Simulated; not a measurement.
# A two-dimensional sheet of SnO₂ of the 1T type: a line through an energy map

One line of a two-coordinate grid on a two-dimensional sheet of SnO₂ of the 1T type (3 atoms in the cell): thickness: height of O2 above O3, all heights scaled alike is varied, at lattice constant a of the sheet (both vectors scaled alike) = 3.472 Å.

Program: an electronic-structure code. Level of theory: DFT PBE+D3(BJ), scalar-relativistic, plane waves, PAW. These are calculated values, not measurements.

17 further runs of the same task are left out: 17 set aside as unsound or not needed.

## Step 1: The starting structure

Symmetry: P-3m1, No. 164, trigonal system. Conventional cell: a = 3.472 Å, b = 3.472 Å, c = 32.000 Å, α = 90.00°, β = 90.00°, γ = 120.00°. Sn (site symmetry -3m) is surrounded by 6 O at 2.20 Å. O (site symmetry 3m) is surrounded by 3 Sn at 2.20 Å.

Coordinates:

```cif
data_structure
_symmetry_space_group_name_H-M 'P 1'
_symmetry_Int_Tables_number 1
_cell_length_a 3.4720
_cell_length_b 3.4720
_cell_length_c 32.0000
_cell_angle_alpha 90.000
_cell_angle_beta 90.000
_cell_angle_gamma 120.000
_cell_volume 334.07
loop_
_atom_site_label
_atom_site_type_symbol
_atom_site_fract_x
_atom_site_fract_y
_atom_site_fract_z
_atom_site_occupancy
Sn1 Sn 0.00000 0.00000 0.50000 1
O1 O 0.33333 0.66667 0.52844 1
O2 O 0.66667 0.33333 0.47156 1
```

This is the geometry of the first run shown, built on a cell relaxed beforehand with the same method.

## Step 2: The scan

Atoms count from 1 in the order of the input.

The lattice constant and the thickness of a sheet are varied, nothing relaxed.

The axes are (1) lattice constant a of the sheet (both vectors scaled alike): 7 values from 2.958 to 3.472 Å; (2) thickness: height of O2 above O3, all heights scaled alike: 7 values from 1.820 to 2.242 Å.

Nothing else is relaxed. Points are written as (first, second).

## Step 3: Point (3.472 Å, 1.820 Å)

The sheet is isolated along c: the input cuts the Coulomb interaction between periodic copies.

File input.yaml:

```yaml
crystal:
  lattice:
    - [3.472, 0.0, 0.0]
    - [-1.736, 3.0068402019, 0.0]
    - [0.0, 0.0, 32.0]
  atoms:
    - { symbol: Sn, position: [0.0, 0.0, 0.5] }
    - { symbol: O, position: [0.3333333333, 0.6666666667, 0.5284375] }
    - { symbol: O, position: [0.6666666667, 0.3333333333, 0.4715625] }
  periodic: [true, true, false]
basis:
  ecutwfc: 420
kpoints:
  mp_grid: { grid: [9, 9, 1] }
hamiltonian:
  xc: pbe
  pseudopotentials: { kind: paw, paw: { folder: soft_1 } }
  dispersion: d3bj
scf:
  occupations: { method: gaussian, width: 0.02 }
output:
  forces: true
  stress: true
  eigenvalues: true
```

On the command line:

```sh
$ dft run input.yaml --threads 1 --pin off --max-ram 3072MiB --backend cpu --events-out ev --progress --plain --runs-dir out
```

The program printed, cut to the lines that bear on the results:

```text
Warning: RAYON_NUM_THREADS=1 ignored (pool sized by the plan → 1); use --threads N
[...]
Pseudopotentials: kind: paw
Pseudopotential: Sn, paw, valence charge 14, recommended cutoff 420 eV (normal), <dir>
Pseudopotential: O, paw, valence charge 6, recommended cutoff 420 eV (normal), <dir>
Functional definition: PBE
[...]
Crystal: 3 atoms, lattice volume = 334.072 Å³
Basis set: ecut = 420 eV, 6509 PW (Γ), exchange–correlation on 48×48×432 points (8 copies of the dense FFT grid, shifted against one another)
Bands: 17, of which v1, the nominal top of the filled ones, is band 13 counted from 1 (12 counted from 0)
Symmetry: 12 space group operations
Space group: P-3m1 (ITA 164), of the structure as read, at distance tolerance 6.9e-5 Å
k-points: 12 of 81
[...]
SCF iter   1: F=—  HF=-7161.627484 eV  |F-HF|=—  |Δ(HF+E_count)|=         —  Δρ=5.53e-2  dr2=1.16e1  ethr=3.10e-3  ⟨swp⟩=10.9  Hψ=1582  notcnv=0
[...]
SCF iter   9: F=-7158.468224 eV  HF=-7158.468224 eV  |F-HF|=5.61e-9  |Δ(HF+E_count)|=   6.30e-8  Δρ=1.11e-6  dr2=7.12e-9  ethr=3.85e-10  ⟨swp⟩=11.8  Hψ=1377  notcnv=0
[...]
SCF converged after 9 iterations
Free energy (F): -7158.468224 eV
[...]
E sigma→0 (E₀):  -7158.468224 eV
Fermi energy:    -6.994303 eV
[...]
--- Forces (eV/Å), atoms counted from 1 ---
  atom   1  Sn    -0.00000000     0.00000000     0.00000000
  atom   2  O     -0.00000000     0.00000000    -0.05061625
  atom   3  O     -0.00000000    -0.00000000     0.05061625
[...]
--- 2D stress c σ (N/m, compression-positive) ---
       -9.465192       0.000000       0.000000
       -0.000000      -9.465192      -0.000000
        0.000000       0.000000       0.000000
  P = ½ c Tr σ = -9.4652 N/m
--- Band table (eV; the first three rows and the last of 12) ---
  k-point 0: bands = ["-27.8732", "-27.6619", "-27.6619", "-27.5846", "-27.5846", "-24.9550", "-23.3271", "-10.7767", "-9.0101", "-9.0101", "-8.8308", "-8.8308", "-8.2837", "-6.3297", "-2.6957", "-0.2865", "-0.1713"]
[...]
```

Run time: 5.2 s. Hardware: 1 thread of Arm Neoverse V1, shared host; peak memory 0.45 GiB.

Read from this run: gap on the mesh 1.33 eV; ionisation potential 7.66 eV; electron affinity 6.33 eV.

## Step 4: A further run, with the input changed

input.yaml, as its differences from that of step 3:

```diff
@@ -20,5 +20,7 @@
   occupations: { method: gaussian, width: 0.02 }
+  mixing: { algorithm: anderson, beta: 0.001, ndim: 1 }
+  max_iter: 100
 output:
   forces: true
+  eigenvalues: true
   stress: true
-  eigenvalues: true
```

On the command line:

```sh
$ dft run input.yaml --threads 1 --pin off --max-ram 3072MiB --backend cpu --events-out ev --progress --plain --runs-dir out
```

The program printed, cut to the lines that bear on the results:

```text
Warning: RAYON_NUM_THREADS=1 ignored (pool sized by the plan → 1); use --threads N
[...]
[... 4 set-up lines as earlier in the session ...]
[...]
Crystal: 3 atoms, lattice volume = 334.072 Å³
Basis set: ecut = 420 eV, 6509 PW (Γ), exchange–correlation on 48×48×432 points (8 copies of the dense FFT grid, shifted against one another)
Bands: 17, of which v1, the nominal top of the filled ones, is band 13 counted from 1 (12 counted from 0)
[... 2 set-up lines as earlier in the session ...]
k-points: 12 of 81
[...]
SCF iter   1: F=—  HF=-7161.627484 eV  |F-HF|=—  |Δ(HF+E_count)|=         —  Δρ=5.53e-2  dr2=1.16e1  ethr=3.10e-3  ⟨swp⟩=10.9  Hψ=1582  notcnv=0
[...]
SCF iter  38: F=-7158.468224 eV  HF=-7158.468224 eV  |F-HF|=2.27e-8  |Δ(HF+E_count)|=  1.27e-11  Δρ=2.35e-6  dr2=2.26e-8  ethr=8.67e-11  ⟨swp⟩=4.7  Hψ=1163  notcnv=0
[...]
SCF converged after 38 iterations
Free energy (F): -7158.468224 eV
[...]
E sigma→0 (E₀):  -7158.468224 eV
Fermi energy:    -6.994082 eV
[...]
--- Forces (eV/Å), atoms counted from 1 ---
  atom   1  Sn    -0.00000000    -0.00000000     0.00000000
  atom   2  O     -0.00000000     0.00000000    -0.05053944
  atom   3  O     -0.00000000    -0.00000000     0.05053944
[...]
--- 2D stress c σ (N/m, compression-positive) ---
       -9.465120       0.000000       0.000000
        0.000000      -9.465120       0.000000
        0.000000       0.000000       0.000000
  P = ½ c Tr σ = -9.4651 N/m
--- Band table (eV; the first three rows and the last of 12) ---
  k-point 0: bands = ["-27.8726", "-27.6613", "-27.6613", "-27.5839", "-27.5839", "-24.9548", "-23.3269", "-10.7764", "-9.0099", "-9.0099", "-8.8306", "-8.8306", "-8.2835", "-6.3295", "-2.6955", "-0.2865", "-0.1713"]
[...]
```

It took 29 s on 1 thread of Arm Neoverse V1, shared host; peak memory 0.49 GiB.

## Step 5: Can this result be trusted?

The program finished normally. That alone doesn't make the input a sound one.

Look at the input: scf.mixing.algorithm is anderson; scf.mixing.beta is 0.001; scf.mixing.ndim is 1. What could go wrong: mixing too weak. The residual crept for many cycles and then fell at once, which so weak a step can't do by itself: the program changed its mixing. Several mixing settings were changed at once, so this run can't tell how much each is to blame.

To undo it: delete scf.mixing.algorithm, scf.mixing.beta and scf.mixing.ndim (the default then holds).

```
    run     ending  energy change  gap (eV)  force (eV/Å)  cycles   time
 step 3  converged              0      1.33          0.05       9  5.2 s
altered  converged   0.0 meV/atom      1.33          0.05      38   29 s
```

With the changed mixing the energy agrees within 0.5 meV/atom. Cost: 38 SCF cycles against 9, 29 s against 5.2 s.

## Step 6: The run at (3.472 Å, 1.890 Å)

input.yaml, as its differences from that of step 3:

```diff
@@ -7,4 +7,4 @@
     - { symbol: Sn, position: [0.0, 0.0, 0.5] }
-    - { symbol: O, position: [0.3333333333, 0.6666666667, 0.5284375] }
-    - { symbol: O, position: [0.6666666667, 0.3333333333, 0.4715625] }
+    - { symbol: O, position: [0.3333333333, 0.6666666667, 0.52953125] }
+    - { symbol: O, position: [0.6666666667, 0.3333333333, 0.47046875] }
   periodic: [true, true, false]
```

On the command line:

```sh
$ dft run input.yaml --threads 1 --pin off --max-ram 3072MiB --backend cpu --events-out ev --progress --plain --runs-dir out
```

The program printed, cut to the lines that bear on the results:

```text
Warning: RAYON_NUM_THREADS=1 ignored (pool sized by the plan → 1); use --threads N
[...]
[... 4 set-up lines as earlier in the session ...]
[...]
Crystal: 3 atoms, lattice volume = 334.072 Å³
Basis set: ecut = 420 eV, 6509 PW (Γ), exchange–correlation on 48×48×432 points (8 copies of the dense FFT grid, shifted against one another)
Bands: 17, of which v1, the nominal top of the filled ones, is band 13 counted from 1 (12 counted from 0)
[... 2 set-up lines as earlier in the session ...]
k-points: 12 of 81
[...]
SCF iter   1: F=—  HF=-7161.539046 eV  |F-HF|=—  |Δ(HF+E_count)|=         —  Δρ=5.47e-2  dr2=1.15e1  ethr=3.10e-3  ⟨swp⟩=11.2  Hψ=1580  notcnv=0
[...]
SCF iter   8: F=-7158.452964 eV  HF=-7158.452964 eV  |F-HF|=3.95e-8  |Δ(HF+E_count)|=   5.04e-7  Δρ=7.09e-6  dr2=9.72e-8  ethr=3.85e-10  ⟨swp⟩=11.3  Hψ=1679  notcnv=0
[...]
SCF converged after 8 iterations
Free energy (F): -7158.452964 eV
[...]
E sigma→0 (E₀):  -7158.452964 eV
Fermi energy:    -7.100016 eV
[...]
--- Forces (eV/Å), atoms counted from 1 ---
  atom   1  Sn    -0.00000000     0.00000000     0.00000000
  atom   2  O     -0.00000000     0.00000000    -0.38399903
  atom   3  O      0.00000000    -0.00000000     0.38399903
[...]
--- 2D stress c σ (N/m, compression-positive) ---
      -10.145828       0.000000       0.000000
        0.000000     -10.145828       0.000000
        0.000000       0.000000       0.000000
  P = ½ c Tr σ = -10.1458 N/m
--- Band table (eV; the first three rows and the last of 12) ---
  k-point 0: bands = ["-27.9664", "-27.7812", "-27.7812", "-27.7135", "-27.7135", "-24.9728", "-23.4455", "-11.0472", "-9.0622", "-9.0622", "-8.8641", "-8.8641", "-8.3088", "-6.4250", "-2.8840", "-0.2882", "-0.1812"]
[...]
```

Wall time 5.3 s (1 thread of Arm Neoverse V1, shared host); peak memory 0.45 GiB.

From the log: gap on the mesh 1.35 eV; ionisation potential 7.78 eV; electron affinity 6.42 eV.

## Step 7: The run at (3.472 Å, 1.961 Å)

input.yaml, as its differences from that of step 6:

```diff
@@ -7,4 +7,4 @@
     - { symbol: Sn, position: [0.0, 0.0, 0.5] }
-    - { symbol: O, position: [0.3333333333, 0.6666666667, 0.52953125] }
-    - { symbol: O, position: [0.6666666667, 0.3333333333, 0.47046875] }
+    - { symbol: O, position: [0.3333333333, 0.6666666667, 0.530640625] }
+    - { symbol: O, position: [0.6666666667, 0.3333333333, 0.469359375] }
   periodic: [true, true, false]
```

On the command line:

```sh
$ dft run input.yaml --threads 1 --pin off --max-ram 3072MiB --backend cpu --events-out ev --progress --plain --runs-dir out
```

The program printed, cut to the lines that bear on the results:

```text
Warning: RAYON_NUM_THREADS=1 ignored (pool sized by the plan → 1); use --threads N
[...]
[... 4 set-up lines as earlier in the session ...]
[...]
Crystal: 3 atoms, lattice volume = 334.072 Å³
Basis set: ecut = 420 eV, 6509 PW (Γ), exchange–correlation on 48×48×432 points (8 copies of the dense FFT grid, shifted against one another)
Bands: 17, of which v1, the nominal top of the filled ones, is band 13 counted from 1 (12 counted from 0)
[... 2 set-up lines as earlier in the session ...]
k-points: 12 of 81
[...]
SCF iter   1: F=—  HF=-7161.430445 eV  |F-HF|=—  |Δ(HF+E_count)|=         —  Δρ=5.40e-2  dr2=1.14e1  ethr=3.10e-3  ⟨swp⟩=11.1  Hψ=1594  notcnv=0
[...]
SCF iter   9: F=-7158.413968 eV  HF=-7158.413968 eV  |F-HF|=1.55e-9  |Δ(HF+E_count)|=   5.26e-8  Δρ=9.76e-7  dr2=3.90e-9  ethr=3.85e-10  ⟨swp⟩=11.9  Hψ=1367  notcnv=0
[...]
SCF converged after 9 iterations
Free energy (F): -7158.413968 eV
[...]
E sigma→0 (E₀):  -7158.413968 eV
Fermi energy:    -7.205015 eV
[...]
--- Forces (eV/Å), atoms counted from 1 ---
  atom   1  Sn    -0.00000000     0.00000000     0.00000000
  atom   2  O      0.00000000     0.00000000    -0.71290281
  atom   3  O      0.00000000    -0.00000000     0.71290281
[...]
--- 2D stress c σ (N/m, compression-positive) ---
      -10.733834       0.000000       0.000000
        0.000000     -10.733834       0.000000
        0.000000       0.000000       0.000000
  P = ½ c Tr σ = -10.7338 N/m
--- Band table (eV; the first three rows and the last of 12) ---
  k-point 0: bands = ["-28.0602", "-27.8974", "-27.8974", "-27.8395", "-27.8395", "-24.9842", "-23.5555", "-11.3166", "-9.1070", "-9.1070", "-8.8948", "-8.8948", "-8.3425", "-6.5185", "-3.0669", "-0.2897", "-0.1883"]
[...]
```

It took 5.2 s on 1 thread of Arm Neoverse V1, shared host; peak memory 0.45 GiB.

From the log: gap on the mesh 1.37 eV; ionisation potential 7.89 eV; electron affinity 6.52 eV.

## Step 8: The run at (3.472 Å, 2.031 Å)

input.yaml, as its differences from that of step 7:

```diff
@@ -7,4 +7,4 @@
     - { symbol: Sn, position: [0.0, 0.0, 0.5] }
-    - { symbol: O, position: [0.3333333333, 0.6666666667, 0.530640625] }
-    - { symbol: O, position: [0.6666666667, 0.3333333333, 0.469359375] }
+    - { symbol: O, position: [0.3333333333, 0.6666666667, 0.531734375] }
+    - { symbol: O, position: [0.6666666667, 0.3333333333, 0.468265625] }
   periodic: [true, true, false]
@@ -24 +24,5 @@
   eigenvalues: true
+  write_density: true
+  write_potential: true
+  elf: true
+  volumetric_format: npy
```

On the command line:

```sh
$ dft run input.yaml --threads 1 --pin off --max-ram 3072MiB --backend cpu --events-out ev --progress --plain --runs-dir out
```

The program printed, cut to the lines that bear on the results:

```text
[...]
WARN: The output density's exchange-correlation potential varies sharply where the density is thin. Do not read a vacuum level from v_tot or v_xc, or from such a field of the output density. On a cell that repeats whose density bears no net charge and no dipole along the vacuum's axis use [...]
SCF converged after 8 iterations
Free energy (F): -7158.353009 eV
[...]
E sigma→0 (E₀):  -7158.353009 eV
Fermi energy:    -7.306699 eV
[...]
--- Forces (eV/Å), atoms counted from 1 ---
  atom   1  Sn     0.00000000     0.00000000     0.00000000
  atom   2  O      0.00000000     0.00000000    -1.02701898
  atom   3  O      0.00000000    -0.00000000     1.02701898
[...]
--- 2D stress c σ (N/m, compression-positive) ---
      -11.217289      -0.000000       0.000000
        0.000000     -11.217289       0.000000
        0.000000       0.000000       0.000000
  P = ½ c Tr σ = -11.2173 N/m
--- Band table (eV; the first three rows and the last of 12) ---
  k-point 0: bands = ["-28.1523", "-28.0087", "-28.0087", "-27.9600", "-27.9600", "-24.9900", "-23.6549", "-11.5776", "-9.1440", "-9.1440", "-8.9225", "-8.9225", "-8.3842", "-6.6084", "-3.2379", "-0.2915", "-0.1936"]
[...]
```

It took 7.2 s on 1 thread of Arm Neoverse V1, shared host; peak memory 0.46 GiB.

From the log: gap on the mesh 1.40 eV; ionisation potential 8.01 eV; electron affinity 6.61 eV.

Plane-averaged electrostatic potential energy of an electron across the slab, counted from the valence-band top:

(z (Å), V (eV)): (9.19, 8.01), (9.48, 8.01), (9.78, 8.01), (10.07, 8.01), (10.37, 8.01), (10.67, 8.01), (10.96, 8.01), (11.26, 8.01), (11.56, 8.01), (11.85, 8.01), (12.15, 8.00), (12.44, 8.00), (12.74, 8.00), (13.04, 7.98), (13.33, 7.94), (13.63, 7.82), (13.93, 7.48), (14.22, 6.54), (14.52, 2.90), (14.81, -1.45), (15.11, -5.21), (15.41, -7.43), (15.70, -5.49), (16.00, -4.51), (16.30, -5.49), (16.59, -7.43), (16.89, -5.21), (17.19, -1.45), (17.48, 2.90), (17.78, 6.54), (18.07, 7.48), (18.37, 7.82), (18.67, 7.94), (18.96, 7.98), (19.26, 8.00), (19.56, 8.00), (19.85, 8.00), (20.15, 8.01), (20.44, 8.01), (20.74, 8.01), (21.04, 8.01), (21.33, 8.01), (21.63, 8.01), (21.93, 8.01), (22.22, 8.01), (22.52, 8.01), (22.81, 8.01)

Density in a lattice plane of the grid's cell (edges 3.47 and 32.00 Å, at 0.000 of the third edge), which holds Sn.

Values in e/Å³, 12 rows by 6 columns:
```
 0.00  0.00  0.00  0.00  0.00  0.00
 0.00  0.00  0.00  0.00  0.00  0.00
 0.00  0.00  0.00  0.00  0.00  0.00
 0.00  0.00  0.00  0.00  0.00  0.00
 0.00  0.00  0.00  0.01  0.00  0.00
12.89  4.09  0.27  0.15  0.27  4.09
 0.00  0.00  0.00  0.01  0.00  0.00
 0.00  0.00  0.00  0.00  0.00  0.00
 0.00  0.00  0.00  0.00  0.00  0.00
 0.00  0.00  0.00  0.00  0.00  0.00
 0.00  0.00  0.00  0.00  0.00  0.00
 0.00  0.00  0.00  0.00  0.00  0.00
```
Columns run along the first of these edges and rows up along the second, over one cell in 6 and 12 even steps from the bottom left corner. Atoms in the plane (fractional): Sn at (0.00, 0.50).

ELF in the same plane.

Values, 12 rows by 6 columns:
```
0.00 0.00 0.00 0.00 0.00 0.00
0.00 0.00 0.00 0.00 0.00 0.00
0.00 0.00 0.00 0.00 0.00 0.00
0.00 0.00 0.00 0.00 0.00 0.00
0.00 0.00 0.03 0.06 0.03 0.00
0.00 0.07 0.16 0.08 0.16 0.07
0.00 0.00 0.03 0.06 0.03 0.00
0.00 0.00 0.00 0.00 0.00 0.00
0.00 0.00 0.00 0.00 0.00 0.00
0.00 0.00 0.00 0.00 0.00 0.00
0.00 0.00 0.00 0.00 0.00 0.00
0.00 0.00 0.00 0.00 0.00 0.00
```
Columns run along the first of these edges and rows up along the second, over one cell in 6 and 12 even steps from the bottom left corner. Atoms in the plane (fractional): Sn at (0.00, 0.50).

Both are smooth fields of the valence electrons: close to the nuclei they are not physical.

Maxima of ELF outside the ion cores: 0.88 beside O, off the lines to its neighbours, 0.6 Å from O; 0.81 in the shell around O, 0.7 Å from O.

## Step 9: Variant: pseudopotentials.source jth, folder left out

input.yaml, as its differences from that of step 8:

```diff
@@ -16,3 +16,3 @@
   xc: pbe
-  pseudopotentials: { kind: paw, paw: { folder: soft_1 } }
+  pseudopotentials: { kind: paw, source: jth }
   dispersion: d3bj
@@ -22,7 +22,3 @@
   forces: true
+  eigenvalues: true
   stress: true
-  eigenvalues: true
-  write_density: true
-  write_potential: true
-  elf: true
-  volumetric_format: npy
```

On the command line:

```sh
$ dft run input.yaml --threads 1 --pin off --max-ram 3072MiB --backend cpu --events-out ev --progress --plain --runs-dir out
```

The program printed, cut to the lines that bear on the results:

```text
Warning: basis.ecutwfc = 420 eV is below the records' recommended 6600 eV, and the density's cutoff is lower with it unless basis.ecutrho_ratio is high enough to keep the records' density cutoff: compare with a run at a higher cutoff
Warning: <dir> the checks of this Sn dataset prove no rule for summing its radial tables, as where they were carried onto another mesh than they were made on, and Gregory's rule is taken, under which a leading mesh point left out moves its sums only by what lay on the interval it spanned. [...]
Warning: <dir> the checks of this O dataset prove no rule for summing its radial tables, as where they were carried onto another mesh than they were made on, and Gregory's rule is taken, under which a leading mesh point left out moves its sums only by what lay on the interval it spanned. [...]
Warning: RAYON_NUM_THREADS=1 ignored (pool sized by the plan → 1); use --threads N
[...]
[... 1 set-up line as earlier in the session ...]
Pseudopotential: Sn, paw, valence charge 14, recommended cutoff 6600 eV (normal), Sn.paw
Pseudopotential: O, paw, valence charge 6, recommended cutoff 1380 eV (normal), O.paw
[... 1 set-up line as earlier in the session ...]
[...]
Crystal: 3 atoms, lattice volume = 334.072 Å³
Basis set: ecut = 420 eV, 6509 PW (Γ), exchange–correlation on 48×48×432 points (8 copies of the dense FFT grid, shifted against one another)
Bands: 17, of which v1, the nominal top of the filled ones, is band 13 counted from 1 (12 counted from 0)
[... 2 set-up lines as earlier in the session ...]
k-points: 12 of 81
[...]
SCF iter   1: F=—  HF=-7150.940929 eV  |F-HF|=—  |Δ(HF+E_count)|=         —  Δρ=5.26e-2  dr2=1.10e1  ethr=3.10e-3  ⟨swp⟩=22.3  Hψ=2673  notcnv=0
[...]
SCF iter   8: F=-7148.037797 eV  HF=-7148.037797 eV  |F-HF|=4.96e-10  |Δ(HF+E_count)|=   1.20e-8  Δρ=3.66e-6  dr2=2.29e-8  ethr=3.85e-10  ⟨swp⟩=13.1  Hψ=1496  notcnv=0
[...]
SCF converged after 8 iterations
Free energy (F): -7148.037797 eV
[...]
E sigma→0 (E₀):  -7148.037797 eV
Fermi energy:    -7.320412 eV
[...]
--- Forces (eV/Å), atoms counted from 1 ---
  atom   1  Sn     0.00000000     0.00000000     0.00000000
  atom   2  O     -0.00000000     0.00000000    -1.07747661
  atom   3  O      0.00000000    -0.00000000     1.07747661
[...]
--- 2D stress c σ (N/m, compression-positive) ---
      -11.382224       0.000000       0.000000
        0.000000     -11.382224       0.000000
        0.000000       0.000000       0.000000
  P = ½ c Tr σ = -11.3822 N/m
--- Band table (eV; the first three rows and the last of 12) ---
  k-point 0: bands = ["-28.1581", "-28.0038", "-28.0038", "-27.9600", "-27.9600", "-25.0309", "-23.7077", "-11.5884", "-9.1604", "-9.1604", "-8.9129", "-8.9129", "-8.4003", "-6.6305", "-3.2555", "-0.3189", "-0.2299"]
[...]
```

Wall time 5 s (1 thread of Arm Neoverse V1, shared host); peak memory 0.42 GiB.

```
    run     ending   energy change  gap (eV)  force (eV/Å)  cycles   time
 step 8  converged               -      1.40          1.03       8  7.2 s
variant  converged  not comparable      1.38          1.08       8    5 s
```

Total energies don't compare across a change of potentials; the largest force goes from 1.03 to 1.08 eV/Å. The cutoff is far under what these potentials recommend, so these values carry a basis error that can be large.

(Continued in part 2 of 2.)
